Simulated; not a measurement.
# CmAs (zincblende): the equilibrium volume

Aim: the volume at which the pressure of CmAs (zincblende) vanishes. This structure was made by substitution into a known type, so it needn't be the compound's stable form.

Method: DFT PBE, scalar-relativistic, plane waves, PAW.

### 1 The starting structure

The structure is cubic, space group F-43m (No. 216). Conventional cell: a = 6.709 Å, b = 6.709 Å, c = 6.709 Å, α = 90.00°, β = 90.00°, γ = 90.00°. Cm (site symmetry -43m) is surrounded by 4 As at 2.91 Å. As (site symmetry -43m) has 4 Cm at 2.91 Å as nearest neighbours.

Coordinates:

```
CELL_PARAMETERS angstrom
0.00000 3.35469 3.35469
3.35469 0.00000 3.35469
3.35469 3.35469 0.00000
ATOMIC_POSITIONS crystal
Cm 0.00000 0.00000 0.00000
As 0.25000 0.25000 0.25000
```

Starting moments: Cm 7.00 μB.

### 2 The first run

File input.yaml:

```yaml
crystal:
  lattice:
    - [0.0, 3.3546856537, 3.3546856537]
    - [3.3546856537, 0.0, 3.3546856537]
    - [3.3546856537, 3.3546856537, 0.0]
  atoms:
    - { symbol: Cm, position: [0.0, 0.0, 0.0], spin: 7.0 }
    - { symbol: As, position: [0.25, 0.25, 0.25] }
basis:
  ecutwfc: 420
  ecutrho_ratio: 4
kpoints:
  mp_grid: { grid: [10, 10, 10] }
hamiltonian:
  xc: pbe
scf:
  occupations: { method: gaussian, width: 0.05 }
output:
  forces: true
  stress: true
  eigenvalues: true
  populations: true
magnetization:
  spin_polarized: true
```

The program printed (excerpt; [...] marks lines left out):

```text
Warning: RAYON_NUM_THREADS=2 ignored (pool sized by the plan → 2); use --threads N
Cm: projections on atomic orbitals take those of the free atom [Xe 4f14 5d10] 5f7 6s2 6p6 6d1 7s2, of charge +0.00 (hamiltonian.pseudopotentials.projection_atoms); the dataset's partial waves leave at most 1.5e-4 of an orbital's norm unspanned inside its sphere
[...]
Pseudopotentials: kind: paw
Pseudopotential: Cm, paw, valence charge 18, recommended cutoff 420 eV (normal), Cm.paw
Pseudopotential: As, paw, valence charge 15, recommended cutoff 420 eV (normal), As.paw
Functional definition: PBE
[...]
Crystal: 2 atoms, lattice volume = 75.507 Å³
Basis set: ecut = 420 eV, 1459 PW (Γ), exchange–correlation on 64×64×64 points (8 copies of the dense FFT grid, shifted against one another)
Bands: 24, of which v1, the nominal top of the filled ones, is band 17 counted from 1 (16 counted from 0)
Symmetry: 24 space group operations
Space group: F-43m (ITA 216), of the structure as read, at distance tolerance 4.2e-5 Å
Magnetic group: BNS 216.74 (UNI 1576), of the structure as read, at distance tolerance 4.2e-5 Å
k-points: 47 of 1000 (time reversal used)
[...]
Starting moments: Σ|m| = 7 μB on 1 of 2 sites
[...]
SCF iter   1: F=—  HF=-21052.457839 eV  |F-HF|=—  |Δ(HF+E_count)|=         —  Δρ=2.60e-2 (↑2.60e-2 ↓1.79e-2)  dr2=1.77e0  dr2_m=3.46e-2  M=7.000 μB ∫|m|=7.059 μB  β_m=0.30  ethr=3.10e-3  ⟨swp⟩=5.8  Hψ=8365  notcnv=0
[...]
SCF iter   9: F=-21052.073347 eV  HF=-21052.073347 eV  |F-HF|=6.13e-9  |Δ(HF+E_count)|=   3.02e-7  Δρ=3.71e-6 (↑1.13e-6 ↓3.71e-6)  dr2=1.09e-8  dr2_m=3.50e-9  M=7.000 μB ∫|m|=7.112 μB  ethr=1.04e-10  ⟨swp⟩=4.9  Hψ=9104  notcnv=0
[...]
SCF converged after 9 iterations
Magnetization: 7.0000 μB (20.0000 up, 13.0000 down)
Absolute magnetization: 7.1098 μB (∫|ρ↑−ρ↓|, with the PAW one-centre terms)
Spin contamination: 0.0180 ħ² per cell (⟨S²⟩ above its minimum at these occupations)
Per-site moments (μB) at R_I (Å): [(6.71259216149264, 1.198412736598855), (-0.04151833058882113, 1.198412736598855)]
Free energy (F): -21052.073347 eV
[...]
E sigma→0 (E₀):  -21052.073347 eV
Fermi energy:    7.602210 eV
[...]
--- Forces (eV/Å), atoms counted from 1 ---
  atom   1  Cm     0.00000000    -0.00000000    -0.00000000
  atom   2  As    -0.00000000     0.00000000     0.00000000
[...]
--- Stress (GPa, compression-positive) ---
       -2.161531       0.000000      -0.000000
        0.000000      -2.161531       0.000000
       -0.000000       0.000000      -2.161531
  P = ⅓ Tr σ = -2.1615 GPa (-21.615 kbar)
--- Band table (eV; the first three rows and the last of 94) ---
  k-point 0 ↑: bands = ["-44.1965", "-26.3335", "-26.3335", "-26.3335", "-26.3260", "-26.3260", "-14.1036", "-14.1036", "-14.1036", "-2.2515", "4.5772", "4.5772", "4.5772", "4.6598", "4.7404", "4.7404", "4.7404", "6.1725", "6.1725", "6.1725", "8.8277", "10.0765", "10.0765", "13.8440"]
[...]
--- Löwdin populations: 2 sites ---
  site symbol       q [e]    m [muB]
     0     Cm     17.4418     7.0714
     1     As     15.5186    -0.0797
  spilling = 0.001201 (of n_electrons = 33.000000)
```

Caution: an open 5f shell can settle in several states, and this one may not be the lowest; without spin-orbit coupling the 5f moments are spin alone, and levels and order of states can change in kind.

Run time: 19 s. Hardware: 2 threads of an x86-64 CPU, shared host; peak memory 0.51 GiB.

In short: volume 37.753 Å³/atom, pressure -2.16 GPa, gap on the mesh 0.84 eV, moments in the atoms' spheres Cm 6.71 μB.

### 3 Volume 37.209 Å³/atom

File input.yaml:

```yaml
crystal:
  lattice:
    - [0.0, 3.3384937235, 3.3384937235]
    - [3.3384937235, 0.0, 3.3384937235]
    - [3.3384937235, 3.3384937235, 0.0]
  atoms:
    - { symbol: Cm, position: [0.0, 0.0, 0.0], spin: 7.38 }
    - { symbol: As, position: [0.25, 0.25, 0.25] }
basis:
  ecutwfc: 420
  ecutrho_ratio: 4
kpoints:
  mp_grid: { grid: [10, 10, 10] }
hamiltonian:
  xc: pbe
scf:
  occupations: { method: gaussian, width: 0.05 }
output:
  forces: true
  stress: true
  eigenvalues: true
  populations: true
magnetization:
  spin_polarized: true
```

The program printed (excerpt; [...] marks lines left out):

```text
Warning: RAYON_NUM_THREADS=2 ignored (pool sized by the plan → 2); use --threads N
Cm: projections on atomic orbitals take those of the free atom [Xe 4f14 5d10] 5f7 6s2 6p6 6d1 7s2, of charge +0.00 (hamiltonian.pseudopotentials.projection_atoms); the dataset's partial waves leave at most 1.5e-4 of an orbital's norm unspanned inside its sphere
[...]
[... 4 set-up lines as earlier in the session ...]
[...]
Crystal: 2 atoms, lattice volume = 74.419 Å³
Basis set: ecut = 420 eV, 1459 PW (Γ), exchange–correlation on 64×64×64 points (8 copies of the dense FFT grid, shifted against one another)
Bands: 25, of which v1, the nominal top of the filled ones, is band 17 counted from 1 (16 counted from 0)
[... 1 set-up line as earlier in the session ...]
[...]
Magnetization: 7.0000 μB (20.0000 up, 13.0000 down)
Absolute magnetization: 7.1090 μB (∫|ρ↑−ρ↓|, with the PAW one-centre terms)
Spin contamination: 0.0179 ħ² per cell (⟨S²⟩ above its minimum at these occupations)
Per-site moments (μB) at R_I (Å): [(6.704576323087814, 1.1926284046569344), (-0.041033690038198754, 1.1926284046569344)]
Free energy (F): -21052.086220 eV
[...]
E sigma→0 (E₀):  -21052.086220 eV
Fermi energy:    7.772404 eV
[...]
--- Forces (eV/Å), atoms counted from 1 ---
  atom   1  Cm     0.00000000    -0.00000000     0.00000000
  atom   2  As    -0.00000000     0.00000000     0.00000000
[...]
--- Stress (GPa, compression-positive) ---
       -1.623996       0.000000      -0.000000
        0.000000      -1.623996       0.000000
       -0.000000       0.000000      -1.623996
  P = ⅓ Tr σ = -1.6240 GPa (-16.240 kbar)
--- Band table (eV; the first three rows and the last of 94) ---
[... band rows left out ...]
[...]
--- Löwdin populations: 2 sites ---
  site symbol       q [e]    m [muB]
     0     Cm     17.4565     7.0712
     1     As     15.5045    -0.0794
  spilling = 0.001182 (of n_electrons = 33.000000)
```

Caution: an open 5f shell can settle in several states, and this one may not be the lowest; without spin-orbit coupling the 5f moments are spin alone, and levels and order of states can change in kind.

Run time: 20 s. Hardware: 2 threads of an x86-64 CPU, shared host; peak memory 0.52 GiB.

This gives: volume 37.209 Å³/atom, pressure -1.62 GPa, gap on the mesh 0.84 eV, moments in the atoms' spheres Cm 6.70 μB.

### 4 Stepping to 35.792 Å³/atom

input.yaml: that of step 3 with these lines changed.

```diff
@@ -2,5 +2,5 @@
   lattice:
-    - [0.0, 3.3384937235, 3.3384937235]
-    - [3.3384937235, 0.0, 3.3384937235]
-    - [3.3384937235, 3.3384937235, 0.0]
+    - [0.0, 3.2955404273, 3.2955404273]
+    - [3.2955404273, 0.0, 3.2955404273]
+    - [3.2955404273, 3.2955404273, 0.0]
   atoms:
```

The program printed (excerpt; [...] marks lines left out):

```text
Warning: RAYON_NUM_THREADS=2 ignored (pool sized by the plan → 2); use --threads N
Cm: projections on atomic orbitals take those of the free atom [Xe 4f14 5d10] 5f7 6s2 6p6 6d1 7s2, of charge +0.00 (hamiltonian.pseudopotentials.projection_atoms); the dataset's partial waves leave at most 1.5e-4 of an orbital's norm unspanned inside its sphere
[...]
[... 4 set-up lines as earlier in the session ...]
[...]
Crystal: 2 atoms, lattice volume = 71.583 Å³
Basis set: ecut = 420 eV, 1411 PW (Γ), exchange–correlation on 64×64×64 points (8 copies of the dense FFT grid, shifted against one another)
Bands: 25, of which v1, the nominal top of the filled ones, is band 17 counted from 1 (16 counted from 0)
[... 1 set-up line as earlier in the session ...]
[...]
Magnetization: 7.0000 μB (20.0000 up, 13.0000 down)
Absolute magnetization: 7.1065 μB (∫|ρ↑−ρ↓|, with the PAW one-centre terms)
Spin contamination: 0.0176 ħ² per cell (⟨S²⟩ above its minimum at these occupations)
Per-site moments (μB) at R_I (Å): [(6.681680218674281, 1.1772839633116752), (-0.03958650855283193, 1.1772839633116752)]
Free energy (F): -21052.101211 eV
[...]
E sigma→0 (E₀):  -21052.101211 eV
Fermi energy:    8.240234 eV
[...]
--- Forces (eV/Å), atoms counted from 1 ---
  atom   1  Cm     0.00000000    -0.00000000     0.00000000
  atom   2  As    -0.00000000     0.00000000    -0.00000000
[...]
--- Stress (GPa, compression-positive) ---
       -0.018686       0.000000      -0.000000
        0.000000      -0.018686       0.000000
       -0.000000       0.000000      -0.018686
  P = ⅓ Tr σ = -0.0187 GPa (-0.187 kbar)
--- Band table (eV; the first three rows and the last of 94) ---
[... band rows left out ...]
[...]
--- Löwdin populations: 2 sites ---
  site symbol       q [e]    m [muB]
     0     Cm     17.4976     7.0704
     1     As     15.4649    -0.0784
  spilling = 0.001136 (of n_electrons = 33.000000)
```

Caution: an open 5f shell can settle in several states, and this one may not be the lowest; without spin-orbit coupling the 5f moments are spin alone, and levels and order of states can change in kind.

Run time: 21 s. Hardware: 2 threads of an x86-64 CPU, shared host; peak memory 0.51 GiB.

In short: volume 35.792 Å³/atom, pressure -0.02 GPa, mesh gap 0.83 eV, moments in the atoms' spheres Cm 6.68 μB.

### 5 The way to zero pressure

```
step  level      mesh  relaxed  volume (Å³/atom)  pressure (GPa)
   2    PBE  10×10×10  nothing            37.753           -2.16
   3    PBE  10×10×10  nothing            37.209           -1.62
   4    PBE  10×10×10  nothing            35.792           -0.02
```

The cell before and after:

| cell as typed | before | after | change |
| --- | --- | --- | --- |
| a (Å) | 4.744 | 4.661 | -1.8 % |
| b (Å) | 4.744 | 4.661 | -1.8 % |
| c (Å) | 4.744 | 4.661 | -1.8 % |
| volume (Å³/atom) | 37.753 | 35.792 | -5.2 % |
| shortest distance (Å) | 2.905 | 2.854 | -1.8 % |
| space group | F-43m | F-43m | same |

### 6 Outcome

| quantity | value |
| --- | --- |
| volume | 35.792 Å³/atom |
| pressure | -0.02 GPa |
| conventional cell | a = 6.591 Å, b = 6.591 Å, c = 6.591 Å, α = 90.00°, β = 90.00°, γ = 90.00° |
| gap on the mesh | 0.83 eV |
| spin moments in spheres | Cm 6.68 μB |

In words: Over the 3 runs shown the cell moved from 37.75 to 35.79 Å³/atom, a change of -5.2 %, where the pressure is zero within 0.02 GPa. No U or exact exchange acts on the open f shell of Cm, so the gap holds for this level alone and is likely too small. Spin–orbit coupling is left out, though the cell holds Cm; in elements this heavy it can shift levels and gaps by tenths of an eV.
